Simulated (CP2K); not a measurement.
**C2HBClF (SMILES C#CB(F)Cl): GFN2-xTB**

Aim: the energy change on altering one bond length of C2HBClF at GFN2-xTB, from 2 runs. 

Program for the calculation: CP2K 2026.2.

5 further runs of the same task are left out: 1 that didn't finish, 4 set aside as unsound or not needed.

### Step 1. The system as given

C2HBClF has 6 atoms, charge 0, and is taken as a singlet. SMILES: `C#CB(F)Cl`. The coordinates come from a GFN2-xTB relaxation.

Bond lengths: C1–C2 1.204 Å, C2–B3 1.514 Å, B3–F4 1.323 Å, B3–Cl5 1.715 Å, C1–H6 1.052 Å. Angles: C1–C2–B3 179.0°, C2–B3–F4 120.6°, C2–B3–Cl5 121.8°, F4–B3–Cl5 117.6°, C2–C1–H6 179.7°.

### Step 2. Energy and forces at GFN2-xTB

File qs.inp:

```
&FORCE_EVAL
   METHOD Quickstep
   &DFT
      &QS
         METHOD XTB
         EPS_DEFAULT 1.0E-10
         &XTB
            GFN_TYPE TBLITE
            &TBLITE
               METHOD GFN2
            &END
            CHECK_ATOMIC_CHARGES F
         &END
      &END
      &POISSON
         PERIODIC NONE
         POISSON_SOLVER ANALYTIC
      &END
      # SCF settings
      &SCF
         SCF_GUESS ATOMIC
         EPS_SCF 1.0E-07
         MAX_SCF 150
         ADDED_MOS 2
         &DIAGONALIZATION
            ALGORITHM STANDARD
         &END
         &MIXING
            METHOD DIRECT_P_MIXING
            ALPHA 0.4
         &END
         &SMEAR ON
            METHOD FERMI_DIRAC
            ELECTRONIC_TEMPERATURE [K] 300
         &END
      &END
      # extra output
      &PRINT
         &MOMENTS
            PERIODIC F
            REFERENCE COM
            MAX_MOMENT 1
         &END
         &MO ON
            ENERGIES T
            OCCUPATION_NUMBERS T
            NDIGITS 6
            &EACH
               QS_SCF 0
            &END
            ADD_LAST NUMERIC
         &END
         &HIRSHFELD OFF
         &END
      &END
   &END
   &SUBSYS
      &CELL
         ABC 11.5 12.3 14.6
         PERIODIC NONE
      &END
      &COORD
         C     -0.319120     0.301380     1.587850
         C     -0.107350     0.034430     0.433280
         B      0.168190    -0.276090    -1.022560
         F     -0.198100    -1.434470    -1.546020
         Cl     0.959580     0.845430    -2.050420
         H     -0.503200     0.529320     2.597870
      &END
      &TOPOLOGY
         &CENTER_COORDINATES
         &END
      &END
   &END
   &PRINT
      &FORCES ON
      &END
   &END
&END

&GLOBAL
   PROJECT_NAME qs
   RUN_TYPE ENERGY_FORCE
   PRINT_LEVEL MEDIUM
&END
```

Run with:

```bash
$ OMP_NUM_THREADS=1 cp2k.psmp -i qs.inp -o qs.out
```

Log:

```text
CP2K| version string:                                       CP2K version 2026.2
[...]
 GLOBAL| Method name                                                        CP2K
[...]
 GLOBAL| Run type                                                   ENERGY_FORCE
[...]
                             - Atoms:                                          6
[...]
                             - Spherical basis functions:                     26
[...]
 Number of electrons:                                                         26
[...]
  *** SCF run converged in    21 steps ***
[...]
  Fermi energy:                                                -0.31931361966680
[...]
 TB_DIPOLE| Moment [Debye]         -0.43850690       0.43532123       2.22257942
 TB_DIPOLE| Derivative [a.u.]       0.00000000       0.00000000       0.00000000
[...]
 ENERGY| Total FORCE_EVAL ( QS ) energy [hartree]            -15.308446865748296
 FORCES| Atomic forces [hartree/bohr]
 FORCES|   Atom     x               y               z               |f|
 FORCES|      1  1.28853050E-04 -5.08603899E-05  8.13641590E-06   1.38766311E-04
 FORCES|      2 -4.60881375E-05 -1.31109380E-05 -1.72702256E-04   1.79226344E-04
 FORCES|      3  4.48750145E-05  5.65298052E-05  2.12999790E-05   7.52534046E-05
 FORCES|      4 -2.12333479E-05 -7.00872762E-05 -5.91092930E-05   9.41115820E-05
 FORCES|      5 -1.37196474E-05 -5.03264371E-06  2.01756661E-05   2.49121202E-05
 FORCES|      6 -9.26869316E-05  8.25614425E-05  1.82199488E-04   2.20462951E-04
 FORCES| Sum     1.38777878E-17 -5.55111512E-17 -4.51028104E-17
 FORCES| Total atomic force                                       7.28583860E-17
[...]
```

Wall time 1.2 s (1 thread of Intel Xeon Platinum 8375C at 2.90GHz (Ice Lake), shared host); peak memory 0.19 GiB.

### Step 3. The distorted shape

File mol.inp:

```
&GLOBAL
   PROJECT_NAME mol
   RUN_TYPE ENERGY_FORCE
   PRINT_LEVEL MEDIUM
&END

&FORCE_EVAL
   METHOD QS
   &DFT
      &QS
         METHOD XTB
         EPS_DEFAULT 1.0E-10
         &XTB
            GFN_TYPE TBLITE
            &TBLITE
               METHOD GFN2
            &END
            CHECK_ATOMIC_CHARGES F
         &END
      &END
      &POISSON
         PERIODIC NONE
         POISSON_SOLVER ANALYTIC
      &END
      ! SCF settings
      &SCF
         SCF_GUESS ATOMIC
         EPS_SCF 1.0E-07
         MAX_SCF 150
         ADDED_MOS 2
         &DIAGONALIZATION
            ALGORITHM STANDARD
         &END
         &MIXING
            METHOD DIRECT_P_MIXING
            ALPHA 0.4
         &END
         &SMEAR ON
            METHOD FERMI_DIRAC
            ELECTRONIC_TEMPERATURE [K] 300
         &END
      &END
      ! extra output
      &PRINT
         &MOMENTS
            PERIODIC F
            REFERENCE COM
            MAX_MOMENT 1
         &END
         &MO ON
            ENERGIES T
            OCCUPATION_NUMBERS T
            NDIGITS 6
            &EACH
               QS_SCF 0
            &END
            ADD_LAST NUMERIC
         &END
         &HIRSHFELD OFF
         &END
      &END
   &END
   ! structure
   &SUBSYS
      &CELL
         ABC 11.9 13 15.3
         PERIODIC NONE
      &END
      &COORD
         C     -0.793950    -0.371526     2.204561
         C     -0.582180    -0.638476     1.049991
         B     -0.306640    -0.948996    -0.405849
         F     -0.672930    -2.107376    -0.929309
         Cl     0.959580     0.845430    -2.050420
         H     -0.978030    -0.143586     3.214581
      &END
      &TOPOLOGY
         &CENTER_COORDINATES
         &END
      &END
   &END
   ! extra output
   &PRINT
      &FORCES ON
      &END
   &END
&END
```

Run with:

```bash
$ OMP_NUM_THREADS=1 cp2k.psmp -i mol.inp -o mol.out
```

Log:

```text
CP2K| version string:                                       CP2K version 2026.2
[...]
 GLOBAL| Method name                                                        CP2K
[...]
 GLOBAL| Run type                                                   ENERGY_FORCE
[...]
                             - Atoms:                                          6
[...]
                             - Spherical basis functions:                     26
[...]
 Number of electrons:                                                         26
[...]
  *** SCF run converged in    29 steps ***
[...]
  Fermi energy:                                                -0.36638294801381
[...]
 TB_DIPOLE| Moment [Debye]         -2.15254169      -1.75571282       4.82093376
 TB_DIPOLE| Derivative [a.u.]       0.00000000       0.00000000       0.00000000
[...]
 ENERGY| Total FORCE_EVAL ( QS ) energy [hartree]            -15.209409445904198
 FORCES| Atomic forces [hartree/bohr]
 FORCES|   Atom     x               y               z               |f|
 FORCES|      1 -4.53334592E-05  2.97846843E-03  5.32060649E-03   6.09771947E-03
 FORCES|      2  8.80351536E-03  3.61319930E-03 -2.55848149E-02   2.72972498E-02
 FORCES|      3  2.67259262E-03 -3.76317133E-03 -1.51872946E-02   1.58731889E-02
 FORCES|      4  1.35789212E-02  3.23997539E-02  2.90972782E-03   3.52504988E-02
 FORCES|      5 -2.41840409E-02 -3.42797028E-02  3.13945878E-02   5.23983397E-02
 FORCES|      6 -8.25654802E-04 -9.48547446E-04  1.14718744E-03   1.70220067E-03
 FORCES| Sum     3.06829215E-17 -4.44522891E-17 -1.36392633E-16
 FORCES| Total atomic force                                       1.46698323E-16
[...]
```

Wall time 1.1 s (1 thread of Intel Xeon Platinum 8375C at 2.90GHz (Ice Lake), shared host); peak memory 0.19 GiB.

### Step 4. Results

Level: GFN2-xTB.

```
                                                          quantity         value
                                         first shape: total energy  -15.30845 Eh
            first shape: dipole moment (from atomic charges alone)        2.31 D
                                          first shape: HOMO energy     -11.87 eV
                                          first shape: LUMO energy      -7.79 eV
                                        first shape: HOMO–LUMO gap       4.08 eV
                             first shape: largest force on an atom    0.011 eV/Å
                                     distorted shape: total energy  -15.20941 Eh
        distorted shape: dipole moment (from atomic charges alone)        5.56 D
                                      distorted shape: HOMO energy     -10.79 eV
                                      distorted shape: LUMO energy      -9.16 eV
                                    distorted shape: HOMO–LUMO gap       1.63 eV
                         distorted shape: largest force on an atom    2.694 eV/Å
energy change with the B3–Cl5 bond stretched from 1.715 to 2.744 Å      2.695 eV
```

What this shows: With the B3–Cl5 bond stretched from 1.715 to 2.744 Å the energy rises by 2.69 eV (260 kJ/mol). The dipole (first shape) comes from point charges on the atoms alone, without atomic dipoles, so it is partial. The dipole (distorted shape) comes from point charges on the atoms alone, without atomic dipoles, so it is partial.
